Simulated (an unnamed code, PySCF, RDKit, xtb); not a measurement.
# Which structure has the formula AlSiNH2ClF?

Given the formula AlSiNH2ClF and nothing else, which arrangement of the atoms is the most stable in the gas at 298.15 K, and what are its properties?

The funnel: GFN2-xTB relaxations, single points with a density functional, relaxations at B3LYP/6-31G*, harmonic vibrations, and a last energy at a higher level. All values are calculated.

4 further runs of the same task are left out: 4 set aside as unsound or not needed.

### 1 Candidates

All bonding patterns within simple valence rules are listed by program: one Lewis structure each, at most two rings and one unusual centre or charged pair. O–O, O–halogen and N–halogen bonds and N–N–N chains are not drawn. That gives 52 candidates.

c012 [F][Al@-]1([Cl])[NH+]=[SiH]1; c015 [F][Al@H-]([Cl])[NH+]=[Si]; c067 [NH2][Al]([F])[Si]Cl; c081 [NH-][Al+][Si@H](F)Cl; c090 [F][AlH][NH][Si]Cl (triplet); c095 [F][AlH][NH][Si]Cl; c125 N[Si][Al]([F])[Cl] (triplet); c129 N=[Si](Cl)[AlH][F]; c133 N[Si][Al]([F])[Cl]; c147 N[Si@](F)([Al])Cl; c154 F[Si@H](Cl)[NH][Al]; c175 [NH2][Al]([Cl])[Si]F (triplet); c188 F[Si][NH][AlH][Cl]; c194 F[Si][NH][AlH][Cl] (triplet); c197 [F][Al+][N-][SiH2]Cl; c198 [F][Al@-]1([Cl])[NH2+][Si]1; c230 [F][Al]([Cl])[NH][SiH] (triplet); c247 N=[SiH][Al]([F])[Cl]; c272 F[Si-]1[NH2+][Al]1[Cl]; c277 [NH2][Al]([Cl])[Si]F; c303 N=[Si](F)[AlH][Cl]; c312 F[Si]1=[NH+][Al@@H-]1[Cl]; c316 [F][Al]1[NH][Si@@H]1Cl; c325 [F][Al@@H-]1[NH+]=[Si]1Cl; c358 F/[Si](Cl)=[N]\[AlH2]; c383 [F][Al@-]1([Cl])[NH2+][Si]1 (triplet); c438 F[SiH2][N-][Al+][Cl]; c462 N=[Si@H-](F)[Al+][Cl]; c466 F[Si@@H]1[NH][Al]1[Cl]; c471 [F][Al]1[NH2+][Si-]1Cl; c472 [NH2][Al+][Si-](F)Cl; c477 N[Si-](F)[Al+][Cl]; c486 [F][Al]([Cl])[N]=[SiH2]; c490 N=[Si@-](F)([AlH+])Cl; c502 [F][AlH]/[N]=[SiH]\Cl; c512 [F][Al@H-]([Cl])[NH+]=[Si] (triplet); c533 N[Si@](F)([Al])Cl (triplet); c555 N=[Si+][Al@H-]([F])[Cl]; c562 F/[SiH]=[N]/[AlH][Cl]; c661 [F][AlH]/[N]=[SiH]/Cl; and 12 more.

Candidates are built by distance geometry, with a force field where one applies, in up to four conformers (letters a to d). 10 starts with atoms placed at random are added, to find patterns that the rules miss.

### 2 First filter: tight binding

All 85 starts are relaxed the same way. One of them, c325a (enumerated, embedded by distance geometry and UFF), in full:

File start.xyz:

```xyz
7
c325a
Al     0.329430    -2.384647    -0.479917
Cl    -2.190508     0.232332    -1.966164
F      0.443026    -3.865651    -1.484869
N     -1.313264    -2.382864     0.457314
Si    -1.252371    -1.237875    -0.768816
H      1.547608    -2.009694     0.496880
H     -1.826394    -2.789638     1.286383
```

Launch:

```sh
$ xtb start.xyz --gfn 2 --opt
```

The log of the run, shortened:

```text
* xtb version 6.7.1
[...]
          :  # basis functions                  40          :
[...]
          :  # electrons                        28          :
[...]
          :  Hamiltonian                  GFN2-xTB          :
[...]
          :  net charge                          0          :
          :  unpaired electrons                  0          :
[...]
   *** convergence criteria satisfied after 19 iterations ***
[...]
   *** GEOMETRY OPTIMIZATION CONVERGED AFTER 24 ITERATIONS ***
[...]
   *** convergence criteria satisfied after 3 iterations ***
[...]
         ::                     SUMMARY                     ::
         :::::::::::::::::::::::::::::::::::::::::::::::::::::
         :: total energy             -16.190347897586 Eh    ::
         :: gradient norm              0.000605082681 Eh/a0 ::
         :: HOMO-LUMO gap              3.254297012721 eV    ::
         ::.................................................::
         :: SCC energy               -16.268258407040 Eh    ::
         :: -> isotropic ES            0.064456989414 Eh    ::
         :: -> anisotropic ES          0.003131586955 Eh    ::
         :: -> anisotropic XC         -0.004073803252 Eh    ::
         :: -> dispersion             -0.005035799112 Eh    ::
         :: repulsion energy           0.077910509454 Eh    ::
         :: add. restraining           0.000000000000 Eh    ::
         :: total charge              -0.000000000000 e     ::
         :::::::::::::::::::::::::::::::::::::::::::::::::::::
[...]
        14        2.0000           -0.3909268             -10.6377 (HOMO)
        15                         -0.2713336              -7.3834 (LUMO)
[...]
          | TOTAL ENERGY              -16.190347897586 Eh   |
          | GRADIENT NORM               0.000605082681 Eh/α |
          | HOMO-LUMO GAP               3.254297012721 eV   |
           -------------------------------------------------
[...]
```

### 3 What the search left

85 of the 85 relaxations converged; 16 ended on a minimum already found. 69 distinct structures remain, the lowest 22 here:

| label | start | SMILES after | spin | energy (kcal/mol) | note |
| --- | --- | --- | --- | --- | --- |
| c095b | drawn | [F][AlH]1[NH][Si][Cl]1 ‡ | singlet | 0.0 | bonds changed |
| c188a | drawn and random | [F][AlH]1([Cl])[NH][Si]1 ‡ | singlet | 1.1 | bonds changed |
| c486b | drawn | [F][Al]([Cl])[N]=[SiH2] | singlet | 1.1 |  |
| c197b | drawn | [F][Al]([Cl])[N]=[SiH2] | singlet | 1.4 | bonds changed |
| c486a | drawn | [F][Al]([Cl])[N]=[SiH2] | singlet | 1.7 |  |
| c555a | drawn and random | [NH][Si][AlH]([F])[Cl] ‡ | singlet | 1.9 |  |
| c188b | drawn | [F][AlH]1([Cl])[NH][Si]1 ‡ | singlet | 2.2 | bonds changed |
| c012a | drawn | [F][Al@-]1([Cl])[NH+]=[SiH]1 | singlet | 8.6 |  |
| c502a | drawn | [F][AlH]/[N]=[SiH]\Cl | singlet | 9.8 |  |
| c661a | drawn | [F][AlH]/[N]=[SiH]/Cl | singlet | 10.0 |  |
| c788b | drawn | [F][SiH][N][AlH][Cl] ‡ | singlet | 10.8 | bonds changed |
| c900a | drawn | F/[SiH]=[N]\[AlH][Cl] | singlet | 10.8 |  |
| c900b | drawn | F/[SiH]=[N]\[AlH][Cl] | singlet | 11.0 |  |
| c095a | drawn | [F][Al@@H-]1[NH+]=[Si]1Cl | singlet | 11.7 | bonds changed |
| c312a | drawn | F[Si]1=[NH+][Al@@H-]1[Cl] | singlet | 13.5 |  |
| c703a | drawn | N=[SiH][Al]([F])[Cl] | singlet | 20.0 | bonds changed |
| c247b | drawn | N=[SiH][Al]([F])[Cl] | singlet | 20.3 |  |
| c247a | drawn and random | N=[SiH][Al]([F])[Cl] | singlet | 20.5 |  |
| c890a | drawn | [F][Al]([Cl])[NH][SiH] | singlet | 22.6 |  |
| c899a | drawn | [F][Al@H-]([Cl])[N+]#[SiH] | singlet | 22.8 |  |
| c491 | random | [F][Al@H-]([Cl])[N+]#[SiH] | singlet | 22.8 |  |
| c766 | random | [F][Al@H-]([Cl])[N+]#[SiH] | singlet | 23.0 |  |

‡ marks the bonded skeleton alone, with all bonds drawn single: no Lewis structure was assigned that passes a check against the bond lengths.

GFN2-xTB has no spin polarisation, so it can't rank spin states and is rough for open shells.

### 4 Screening with a density functional

A choice of the minima (the low ones first, few conformers of a pattern, up to a cap) and the lowest that fell apart get a single point at r2SCAN-D4/def2-SVP on the tight-binding geometry, and one at HF/STO-3G for comparison. The lowest singlets are also tried as triplets at the same geometry (label ending in t). Within 30 kcal/mol but not screened, among others: c486a, c247a, c890a, c899a, c491, c766, c787a, c133a, c133b. The first, c095b:

File input.yaml:

```yaml
basis:
  gaussian:
    orbitals: def2-SVP
crystal:
  periodic: [false, false, false]
  atoms:
    - symbol: Al
      position_ang: [0.509942, 1.866291, -0.516116]
    - symbol: Cl
      position_ang: [-1.529306, 1.162346, -0.779160]
    - symbol: F
      position_ang: [1.546310, 1.342632, -1.698137]
    - symbol: "N"
      position_ang: [0.662893, 0.925927, 1.135428]
    - symbol: Si
      position_ang: [-0.866728, 0.320367, 1.411785]
    - symbol: H
      position_ang: [0.471588, 3.373172, -0.294065]
    - symbol: H
      position_ang: [1.426337, 0.810772, 1.784099]
hamiltonian:
  xc: {name: r2SCAN}
  dispersion: d4
scf:
  lower_state_search: "off"
```

Launch:

```sh
$ dft run input.yaml --threads 1 --pin off --max-ram 2610MiB --events-out events.jsonl --progress --plain --runs-dir runs
```

The log of the run, shortened:

```text
Warning: RAYON_NUM_THREADS=1 ignored (pool sized by the plan → 1); use --threads N
Functional definition: r2SCAN
  name "r2SCAN"
[...]
1020 factors; their error is unknown
[...]
mean field -31225.04491311 eV, -1147.4992354610 hartree, gradient 5.6e-6 eV, S^2 0.000000; 0 other end points of the search recorded, 0 dependent functions left out
reference -31225.04492492 eV, -1147.4992358952 hartree; 31, 31 occupied and 61, 61 virtual orbitals, 1020 factors
Total energy: -31225.09445403 eV, -1147.5010560563 hartree
Checks for a lower state left out: stability, starts, cluster_reference, orbital_swaps, neighbouring_geometries, increment
```

It took 5.1 s on 1 thread of Intel Xeon at 2.50GHz (Skylake/Cascade Lake), shared host.

Relative energies in kcal/mol, each column from its lowest structure that stays in one piece:

| label | SMILES | spin | GFN2-xTB | HF/STO-3G | r2SCAN-D4/def2-SVP |
| --- | --- | --- | --- | --- | --- |
| c095b | [F][AlH]1[NH][Si][Cl]1 ‡ | singlet | 0.0 | 0.0 | 0.0 |
| c012a | [F][Al@-]1([Cl])[NH+]=[SiH]1 | singlet | 8.6 | 26.3 | 6.5 |
| c197b | [F][Al]([Cl])[N]=[SiH2] | singlet | 1.4 | 44.5 | 8.5 |
| c486b | [F][Al]([Cl])[N]=[SiH2] | singlet | 1.1 | 47.6 | 11.8 |
| c188b | [F][AlH]1([Cl])[NH][Si]1 ‡ | singlet | 2.2 | 20.7 | 14.2 |
| c095a | [F][Al@@H-]1[NH+]=[Si]1Cl | singlet | 11.7 | 38.1 | 17.5 |
| c312a | F[Si]1=[NH+][Al@@H-]1[Cl] | singlet | 13.5 | 29.6 | 18.2 |
| c788b | [F][SiH][N][AlH][Cl] ‡ | singlet | 10.8 | 62.8 | 21.1 |
| c188a | [F][AlH]1([Cl])[NH][Si]1 ‡ | singlet | 1.1 | 34.0 | 21.2 |
| c900a | F/[SiH]=[N]\[AlH][Cl] | singlet | 10.8 | 66.3 | 22.9 |
| c900b | F/[SiH]=[N]\[AlH][Cl] | singlet | 11.0 | 67.2 | 23.3 |
| c661a | [F][AlH]/[N]=[SiH]/Cl | singlet | 10.0 | 74.9 | 25.1 |
| c502a | [F][AlH]/[N]=[SiH]\Cl | singlet | 9.8 | 74.8 | 25.2 |
| c703a | N=[SiH][Al]([F])[Cl] | singlet | 20.0 | 66.7 | 35.4 |
| c247b | N=[SiH][Al]([F])[Cl] | singlet | 20.3 | 67.0 | 35.8 |
| c555a | [NH][Si][AlH]([F])[Cl] ‡ | singlet | 1.9 | 62.8 | 39.4 |
| c095bt | [F][AlH]1[NH][Si][Cl]1 ‡ | triplet | – | – | 70.1 |
| c012at | [F][Al@-]1([Cl])[NH+]=[SiH]1 | triplet | – | – | 71.3 |
| c642 | [Cl][Al]1[NH][Si]1.[FH] ‡ | singlet | 99.6 | 116.5 | 74.0 |
| c197bt | [F][Al]([Cl])[N]=[SiH2] | triplet | – | – | 78.2 |

‡ marks the bonded skeleton alone, with all bonds drawn single: no Lewis structure was assigned that passes a check against the bond lengths.

Measured from c095b, GFN2-xTB misplaces c555a by 37 kcal/mol against r2SCAN-D4/def2-SVP, so minima dropped on its energies alone could hide the lowest isomer.

### 5 Relaxing the best candidates

6 candidates are relaxed at B3LYP/6-31G* (chosen among the lowest in one piece). The first, c095b:

File input.yaml:

```yaml
basis:
  gaussian: {orbitals: 6-31G_st_-spherical.json}
crystal:
  periodic: [false, false, false]
  atoms:
    - {symbol: Al, position_ang: [0.509942, 1.866291, -0.516116]}
    - {symbol: Cl, position_ang: [-1.529306, 1.162346, -0.779160]}
    - {symbol: F, position_ang: [1.546310, 1.342632, -1.698137]}
    - {symbol: N, position_ang: [0.662893, 0.925927, 1.135428]}
    - {symbol: Si, position_ang: [-0.866728, 0.320367, 1.411785]}
    - {symbol: H, position_ang: [0.471588, 3.373172, -0.294065]}
    - {symbol: H, position_ang: [1.426337, 0.810772, 1.784099]}
relax: {f_tol: 0.003}
scf: {lower_state_search: off}
hamiltonian: {xc: {name: B3LYP}}
```

The basis set 6-31G* is read from a file made from the Basis Set Exchange's data (not shown).

Launch:

```sh
$ dft run input.yaml --threads 1 --pin off --max-ram 2610MiB --events-out events.jsonl --progress --plain --runs-dir runs
```

The log of the run, shortened:

```text
Warning: RAYON_NUM_THREADS=1 ignored (pool sized by the plan → 1); use --threads N
[...]
Functional definition: B3LYP
  name "B3LYP"
[...]
893 factors; integrals over basis functions are off by at most 3.8e-4 eV
[...]
mean field -31240.61351611 eV, -1148.0713710687 hartree, gradient 5.0e-6 eV, S^2 0.000000; 0 other end points of the search recorded, 0 dependent functions left out
[...]
Atom 3 at     0.606144     0.934504     1.114837 Å, force    -0.001047    -0.000200    -0.000687 eV/Å
Atom 4 at    -0.876202     0.170878     1.358612 Å, force     0.000178     0.000577    -0.000687 eV/Å
Atom 5 at     0.554526     3.524135    -0.377117 Å, force     0.000209     0.000486    -0.000017 eV/Å
Atom 6 at     1.370514     0.837401     1.778384 Å, force     0.001005    -0.000117     0.000894 eV/Å
Dipole moment:    -0.018893    -0.239892     0.755994 e Å
Checks for a lower state left out: stability, starts, cluster_reference, orbital_swaps, neighbouring_geometries, increment
```

It took 85 s on 1 thread of Intel Xeon at 2.50GHz (Skylake/Cascade Lake), shared host.

Energy change by step (eV): 0.0000, -0.1837, -0.2371, -0.2500, -0.2486, -0.2551, -0.2554, -0.2555, -0.2555, -0.2555, -0.2555.

After the run. Bond lengths: Al1–Cl2 2.398 Å, Al1–F3 1.664 Å, Al1–N4 1.887 Å, Cl2–Si5 2.330 Å, N4–Si5 1.685 Å, Al1–H6 1.576 Å, N4–H7 1.017 Å. Some angles: Al1–Cl2–Si5 77.7°, Cl2–Al1–F3 107.9°, Cl2–Al1–N4 81.8°, F3–Al1–N4 114.4°, Al1–N4–Si5 112.2°, Cl2–Si5–N4 88.2°, Cl2–Al1–H6 108.6°, F3–Al1–H6 117.9°, N4–Al1–H6 119.1°, Al1–N4–H7 126.3°.

### 6 After refinement

| label | spin | r2SCAN-D4/def2-SVP (kcal/mol) | B3LYP/6-31G*, relaxed (kcal/mol) | time | note |
| --- | --- | --- | --- | --- | --- |
| c188b | singlet | 14.2 | 0.0 | 91 s | rearranged to [Cl][AlH]1[NH][Si][F]1 ‡ |
| c095b | singlet | 0.0 | 6.3 | 85 s |  |
| c012a | singlet | 6.5 | 12.5 | 3.8 min | rearranged to [F][Al]([Cl])[NH][SiH] |
| c095a | singlet | 17.5 | 13.9 | 2.1 min | rearranged to [F][AlH][NH][Si]Cl |
| c486b | singlet | 11.8 | 16.0 | 2.8 min | same minimum as c197b |
| c197b | singlet | 8.5 | 16.0 | 81 s |  |

‡ marks the bonded skeleton alone, with all bonds drawn single: no Lewis structure was assigned that passes a check against the bond lengths.

c188b: Bond lengths: Al1–Cl2 2.133 Å, Al1–F3 1.897 Å, Al1–N4 1.890 Å, F3–Si5 1.829 Å, N4–Si5 1.683 Å, N4–H6 1.013 Å, Al1–H7 1.574 Å. Some angles: Cl2–Al1–F3 107.8°, Cl2–Al1–N4 114.8°, F3–Al1–N4 77.9°, Al1–F3–Si5 95.7°, Al1–N4–Si5 101.1°, F3–Si5–N4 85.2°, Cl2–Al1–H7 117.8°, F3–Al1–H7 109.8°, N4–Al1–H7 120.2°, Al1–N4–H6 131.9°.

c095b: Bond lengths: Al1–Cl2 2.398 Å, Al1–F3 1.664 Å, Al1–N4 1.887 Å, Cl2–Si5 2.330 Å, N4–Si5 1.685 Å, Al1–H6 1.576 Å, N4–H7 1.017 Å. Some angles: Al1–Cl2–Si5 77.7°, Cl2–Al1–F3 107.9°, Cl2–Al1–N4 81.8°, F3–Al1–N4 114.4°, Al1–N4–Si5 112.2°, Cl2–Si5–N4 88.2°, Cl2–Al1–H6 108.6°, F3–Al1–H6 117.9°, N4–Al1–H6 119.1°, Al1–N4–H7 126.3°.

c012a: Bond lengths: Al1–Cl2 2.090 Å, Al1–F3 1.651 Å, Al1–N4 1.799 Å, N4–Si5 1.754 Å, N4–H6 1.020 Å, Si5–H7 1.539 Å. Angles: Cl2–Al1–F3 119.1°, Cl2–Al1–N4 122.8°, F3–Al1–N4 118.1°, Al1–N4–Si5 127.7°, Al1–N4–H6 114.6°, Si5–N4–H6 117.7°, N4–Si5–H7 95.1°.

c095a: Bond lengths: Al1–F3 1.655 Å, Al1–N4 1.814 Å, Cl2–Si5 2.141 Å, N4–Si5 1.734 Å, Al1–H6 1.569 Å, N4–H7 1.022 Å. Angles: F3–Al1–N4 116.6°, Al1–N4–Si5 126.0°, Cl2–Si5–N4 99.9°, F3–Al1–H6 120.9°, N4–Al1–H6 122.5°, Al1–N4–H7 116.4°, Si5–N4–H7 117.6°.

### 7 Are they minima? Harmonic frequencies

The lowest few in one piece go on as finalists (c095a, c197b drop out). Harmonic vibrations at B3LYP/6-31G* test each finalist and give the zero-point energy and the thermal terms. The first, c188b:

File input.yaml:

```yaml
basis:
  gaussian:
    orbitals: 6-31G_st_-spherical.json
crystal:
  periodic: [false, false, false]
  atoms:
    - {symbol: Al, position_ang: [0.092340, 0.639615, 0.132907]}
    - {symbol: Cl, position_ang: [-0.357156, 1.622427, -1.705618]}
    - {symbol: F, position_ang: [0.951023, 1.894805, 1.266469]}
    - {symbol: N, position_ang: [-1.191479, 0.884333, 1.497907]}
    - {symbol: Si, position_ang: [-0.409454, 2.001794, 2.483612]}
    - {symbol: H, position_ang: [-2.119262, 0.499021, 1.630696]}
    - {symbol: H, position_ang: [0.937330, -0.687069, 0.067645]}
hamiltonian:
  xc: {name: B3LYP}
scf:
  lower_state_search: off
phonons: {}
```

The basis set 6-31G* is read from a file made from the Basis Set Exchange's data (not shown).

Launch:

```sh
$ dft run input.yaml --threads 1 --pin off --max-ram 2610MiB --events-out events.jsonl --progress --plain --runs-dir runs
```

The log of the run, shortened:

```text
Warning: RAYON_NUM_THREADS=1 ignored (pool sized by the plan → 1); use --threads N
Functional definition: B3LYP
  name "B3LYP"
[...]
899 factors; integrals over basis functions are off by at most 4.3e-4 eV
[...]
mean field -31241.14158017 eV, -1148.0907770650 hartree, gradient 7.7e-6 eV, S^2 0.000000; 0 other end points of the search recorded, 0 dependent functions left out
[...]
Atom 5 at    -2.119262     0.499021     1.630696 Å, force    -0.000619    -0.000075    -0.000078 eV/Å
Atom 6 at     0.937330    -0.687069     0.067645 Å, force    -0.000482     0.000069    -0.000537 eV/Å
Dipole moment:    -0.326580    -0.059103     0.765470 e Å
Vibrations: 96.36 137.29 250.72 357.04 417.89 500.90 510.44 592.96 621.27 674.81 685.21 892.46 989.22 1992.58 3618.34 cm⁻¹, zero-point energy 0.764826 eV
Checks for a lower state left out: stability, starts, cluster_reference, orbital_swaps, neighbouring_geometries, increment
```

It took 4.5 min on 1 thread of Intel Xeon at 2.50GHz (Skylake/Cascade Lake), shared host.

### 8 Thermal terms of the finalists

At 298.15 K and 1 atm, ideal gas, rigid rotor and harmonic oscillator:

| label | SMILES | spin | point group | lowest mode (cm⁻¹) | zero-point (kcal/mol) | G − E (kcal/mol) |
| --- | --- | --- | --- | --- | --- | --- |
| c188b | [Cl][AlH]1[NH][Si][F]1 ‡ | singlet | C1 | 96 | 17.6 | -2.4 |
| c095b | [F][AlH]1[NH][Si][Cl]1 ‡ | singlet | C1 | 104 | 17.5 | -2.7 |
| c012a | [F][Al]([Cl])[NH][SiH] | singlet | Cs | 62 | 17.6 | -3.0 |

Chiral structures get −RT ln 2 for their mirror image.

‡ marks the bonded skeleton alone, with all bonds drawn single: no Lewis structure was assigned that passes a check against the bond lengths.

### 9 The final energy

Each finalist gets a single point at CCSD(T)/def2-SVP + MP2/def2-TZVPP - MP2/def2-SVP.

c188b, CCSD(T)/def2-SVP:

File input.yaml:

```yaml
crystal:
  periodic: [false, false, false]
  atoms:
    - {symbol: Al, position_ang: [0.092340, 0.639615, 0.132907]}
    - {symbol: Cl, position_ang: [-0.357156, 1.622427, -1.705618]}
    - {symbol: F, position_ang: [0.951023, 1.894805, 1.266469]}
    - {symbol: "N", position_ang: [-1.191479, 0.884333, 1.497907]}
    - {symbol: Si, position_ang: [-0.409454, 2.001794, 2.483612]}
    - {symbol: H, position_ang: [-2.119262, 0.499021, 1.630696]}
    - {symbol: H, position_ang: [0.937330, -0.687069, 0.067645]}
basis:
  gaussian:
    orbitals: def2-SVP
correlation:
  method: ccsd_t
  frozen_orbitals: {Cl: 5, F: 1, H: 0, "N": 1, Si: 5, Al: 5}
```

Launch:

```sh
$ dft run input.yaml --threads 1 --pin off --max-ram 2610MiB --events-out events.jsonl --progress --plain --runs-dir runs
```

The log of the run, shortened:

```text
Warning: RAYON_NUM_THREADS=1 ignored (pool sized by the plan → 1); use --threads N
Functional definition: HF
  name "HF"
[...]
854 factors; integrals over basis functions are off by at most 1.1e-3 eV
[...]
mean field -31161.24993201 eV, -1145.1548131476 hartree, gradient 1.3e-6 eV, S^2 0.000000; 0 other end points of the search recorded, 0 dependent functions left out
17 core orbitals not correlated: weight in the atoms' cores, before any rotation towards them, 1.000 or more for the frozen orbitals, at most 0.000 for the correlated occupied ones
reference -31161.24993201 eV, -1145.1548131476 hartree; 14, 14 occupied and 61, 61 virtual orbitals, 854 factors
second order -17.00608751 eV of doubles, -0.00000000 eV of singles
cycle   1  -17.47503166 eV  change   -4.7e-1 eV  update   1.1e-1
[...]
cycle  10  -18.04413479 eV  change    3.3e-6 eV  update   1.4e-5
perturbative correction -0.44939172 eV, -0.0165148410 hartree
Total energy: -31179.74345852 eV, -1145.8344377113 hartree
```

It took 14 s on 1 thread of Intel Xeon at 2.50GHz (Skylake/Cascade Lake), shared host.

### 10 c188b at MP2/def2-TZVPP

input.yaml, as its differences from that of step 9:

```diff
@@ -6,3 +6,3 @@
     - {symbol: F, position_ang: [0.951023, 1.894805, 1.266469]}
-    - {symbol: "N", position_ang: [-1.191479, 0.884333, 1.497907]}
+    - {symbol: N, position_ang: [-1.191479, 0.884333, 1.497907]}
     - {symbol: Si, position_ang: [-0.409454, 2.001794, 2.483612]}
@@ -12,5 +12,8 @@
   gaussian:
-    orbitals: def2-SVP
+    orbitals: def2-TZVPP
+total_charge: 0
+magnetization:
+  spin_polarized: false
 correlation:
-  method: ccsd_t
+  method: mp2
   frozen_orbitals: {Cl: 5, F: 1, H: 0, "N": 1, Si: 5, Al: 5}
```

Launch:

```sh
$ dft run input.yaml --threads 1 --pin off --max-ram 2610MiB --events-out events.jsonl --progress --plain --runs-dir runs
```

The log of the run, shortened:

```text
Warning: RAYON_NUM_THREADS=1 ignored (pool sized by the plan → 1); use --threads N
Functional definition: HF
  name "HF"
[...]
1304 factors; integrals over basis functions are off by at most 1.5e-3 eV
[...]
mean field -31175.89144339 eV, -1145.6928787662 hartree, gradient 2.4e-6 eV, S^2 0.000000; 0 other end points of the search recorded, 0 dependent functions left out
17 core orbitals not correlated: weight in the atoms' cores, before any rotation towards them, 1.000 or more for the frozen orbitals, at most 0.000 for the correlated occupied ones
reference -31175.89144339 eV, -1145.6928787662 hartree; 14, 14 occupied and 185, 185 virtual orbitals, 1304 factors
second order -22.36573113 eV of doubles, -0.00000000 eV of singles
Total energy: -31198.25717451 eV, -1146.5148042251 hartree
```

Wall time 18 s (1 thread of Intel Xeon at 2.50GHz (Skylake/Cascade Lake), shared host).

(Continued in part 2 of 2.)
